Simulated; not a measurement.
# Be started in the widest void in zincblende BeSe, 65 atoms, charge +2, part 2 of 2

PAW. Earlier steps stand in the parts before.

### 5 HSE06 single point

in.yaml reads:

```yaml
crystal:
  lattice:
    - [10.257643, 0.000000, 0.000000]
    - [0.000000, 10.257643, 0.000000]
    - [0.000000, 0.000000, 10.257643]
  atoms:
    - { symbol: Be, position: [0.998658, 0.998433, 0.998262] }
    - { symbol: Be, position: [0.000328, 0.000110, 0.500250] }
    - { symbol: Be, position: [0.998354, 0.499271, 0.998314] }
    - { symbol: Be, position: [0.998724, 0.500273, 0.500007] }
    - { symbol: Be, position: [0.499493, 0.998139, 0.998319] }
    - { symbol: Be, position: [0.500494, 0.998498, 0.500007] }
    - { symbol: Be, position: [0.505004, 0.504779, 0.995600] }
    - { symbol: Be, position: [0.505257, 0.505002, 0.516744] }
    - { symbol: Be, position: [0.239912, 0.239695, 0.994477] }
    - { symbol: Be, position: [0.249767, 0.249531, 0.499964] }
    - { symbol: Be, position: [0.250493, 0.751570, 0.997710] }
    - { symbol: Be, position: [0.240929, 0.754099, 0.508947] }
    - { symbol: Be, position: [0.751792, 0.250267, 0.997714] }
    - { symbol: Be, position: [0.754304, 0.240719, 0.508940] }
    - { symbol: Be, position: [0.751727, 0.751504, 0.997816] }
    - { symbol: Be, position: [0.752301, 0.752073, 0.499368] }
    - { symbol: Be, position: [0.249217, 0.997905, 0.248786] }
    - { symbol: Be, position: [0.248924, 0.999820, 0.749092] }
    - { symbol: Be, position: [0.233759, 0.503603, 0.244733] }
    - { symbol: Be, position: [0.249660, 0.500324, 0.751327] }
    - { symbol: Be, position: [0.751264, 0.998236, 0.249777] }
    - { symbol: Be, position: [0.750877, 0.998906, 0.750523] }
    - { symbol: Be, position: [0.754539, 0.505062, 0.244772] }
    - { symbol: Be, position: [0.751548, 0.499548, 0.751567] }
    - { symbol: Be, position: [0.998130, 0.248989, 0.248782] }
    - { symbol: Be, position: [0.000037, 0.248700, 0.749092] }
    - { symbol: Be, position: [0.998451, 0.751041, 0.249777] }
    - { symbol: Be, position: [0.999131, 0.750653, 0.750522] }
    - { symbol: Be, position: [0.503833, 0.233558, 0.244762] }
    - { symbol: Be, position: [0.500547, 0.249433, 0.751326] }
    - { symbol: Be, position: [0.505299, 0.754326, 0.244761] }
    - { symbol: Be, position: [0.499771, 0.751320, 0.751570] }
    - { symbol: Be, position: [0.431955, 0.431814, 0.317791] }
    - { symbol: Se, position: [0.122686, 0.122459, 0.126395] }
    - { symbol: Se, position: [0.126035, 0.125815, 0.624101] }
    - { symbol: Se, position: [0.121961, 0.628732, 0.121140] }
    - { symbol: Se, position: [0.123316, 0.623238, 0.627139] }
    - { symbol: Se, position: [0.628951, 0.121743, 0.121146] }
    - { symbol: Se, position: [0.623461, 0.123088, 0.627140] }
    - { symbol: Se, position: [0.627055, 0.626829, 0.123474] }
    - { symbol: Se, position: [0.629782, 0.629557, 0.628956] }
    - { symbol: Se, position: [0.375279, 0.375041, 0.122051] }
    - { symbol: Se, position: [0.375587, 0.375364, 0.626040] }
    - { symbol: Se, position: [0.375222, 0.875056, 0.124702] }
    - { symbol: Se, position: [0.375395, 0.874526, 0.624941] }
    - { symbol: Se, position: [0.875281, 0.374998, 0.124705] }
    - { symbol: Se, position: [0.874750, 0.375171, 0.624936] }
    - { symbol: Se, position: [0.875341, 0.875121, 0.124848] }
    - { symbol: Se, position: [0.876255, 0.876031, 0.625038] }
    - { symbol: Se, position: [0.374845, 0.124059, 0.374713] }
    - { symbol: Se, position: [0.375130, 0.124807, 0.875219] }
    - { symbol: Se, position: [0.376263, 0.627181, 0.374374] }
    - { symbol: Se, position: [0.375295, 0.625368, 0.875004] }
    - { symbol: Se, position: [0.874636, 0.125123, 0.375218] }
    - { symbol: Se, position: [0.875805, 0.125165, 0.874246] }
    - { symbol: Se, position: [0.875606, 0.625524, 0.375347] }
    - { symbol: Se, position: [0.875645, 0.625233, 0.874985] }
    - { symbol: Se, position: [0.124293, 0.374620, 0.374713] }
    - { symbol: Se, position: [0.125026, 0.374908, 0.875218] }
    - { symbol: Se, position: [0.125339, 0.874415, 0.375216] }
    - { symbol: Se, position: [0.125392, 0.875583, 0.874243] }
    - { symbol: Se, position: [0.627387, 0.376035, 0.374367] }
    - { symbol: Se, position: [0.625594, 0.375070, 0.875001] }
    - { symbol: Se, position: [0.625752, 0.875382, 0.375349] }
    - { symbol: Se, position: [0.625453, 0.875424, 0.874988] }
  symmetry: { detect: false }
kpoints:
  mp_grid: { grid: [1, 1, 1], shift: [0.25, 0.25, 0.25] }
hamiltonian:
  xc: hse06
total_charge: 2
scf:
  occupations: { method: fermi_dirac, width: 0.01 }
output:
  forces: true
  eigenvalues: true
  populations: true
  charged_corrections: { epsilon: 7 }
  eigenstates: { kpoints: [[0.25, 0.25, 0.25]], e_range: [-6.0, 6.0], localisation: true }
```

Command:

```bash
> dft run in.yaml --threads 8 --pin off --max-ram 118750MiB --runs-dir r --events-out ev --progress --plain --backend cuda --devices 0, --max-vram 170GiB
```

Only the run's report was kept, not its log:

| item | value |
| --- | --- |
| plane waves | 21079 |
| k points | 1 |
| bands | 353 |
| electrons | 576 |
| SCF iterations | 19 |
| outer exchange loops | 2 |
| free energy (eV) | -178194.1843 |
| E at zero smearing (eV) | -178194.1843 |
| Fermi energy (eV) | 7.955 |
| largest force (eV/Å) | 0.157 on atom 33 |
| monopole term (eV) | 1.138 |

Run time: 16 s. Hardware: 1 × NVIDIA GB200 with 8 threads of Arm Neoverse-V2, shared host; peak host memory 3.6 GiB.

Spacing of the frontier levels at the single k point (¼, ¼, ¼): 3.21 eV (6.350 to 9.556 eV). This point lies off Γ, so the spacing can exceed the gap by much.

Frontier states and how far they spread:

| level (eV) | spin | filling | atoms sharing it | main element | its share | largest atom |
| --- | --- | --- | --- | --- | --- | --- |
| -0.49 | both | 2.00 | 42.2 | Se | 0.72 | – |
| -0.48 | both | 2.00 | 39.9 | Se | 0.72 | – |
| -0.44 | both | 2.00 | 44.8 | Se | 0.72 | – |
| -0.01 | both | 2.00 | 49.6 | Se | 0.75 | – |
| 0.00 | both | 2.00 | 50.1 | Se | 0.75 | – |
| 3.21 | both | 0.00 | 7.2 | Be | 0.68 | Be33 (0.35) |

### 6 Summary of results

What follows sums up all 2 parts.

```
                   level         time  top filled to lowest empty (eV)
      PBEsol, relaxation  3.6 s (GPU)                             2.48
                   HSE06   16 s (GPU)                             3.40
HSE06, at the band's top   16 s (GPU)                             3.21
```

| quantity | value |
| --- | --- |
| relaxation | 5 recorded steps, 0.83 eV gained |
| largest shift | 0.16 Å (Be10) |
| barrier forwards, backwards | 0.13, 0.50 eV |
| jump | Be by 2.21 Å |
| band iterations | 4 |
| top less start by HSE06 | 0.03 eV |

**Reading.** The relaxation lowers the energy by 0.83 eV; the largest shift is 0.16 Å (Be10). Part of this undoes the random shake of the start. The PBEsol barrier is 0.13 eV forwards and 0.50 eV back, about 5 times kT at 300 K, without charge corrections. The cell's size and k points aren't converged for it. The program's check left the order of the top open. On the same two geometries HSE06 gives 0.03 eV. At the same k points, PBEsol gives a spacing 0.92 eV smaller than the 3.40 eV of HSE06. In a defect cell this spacing can involve defect levels, so it need not be the gap. Spin–orbit coupling is left out, which matters for the band edges of the heavier elements here.
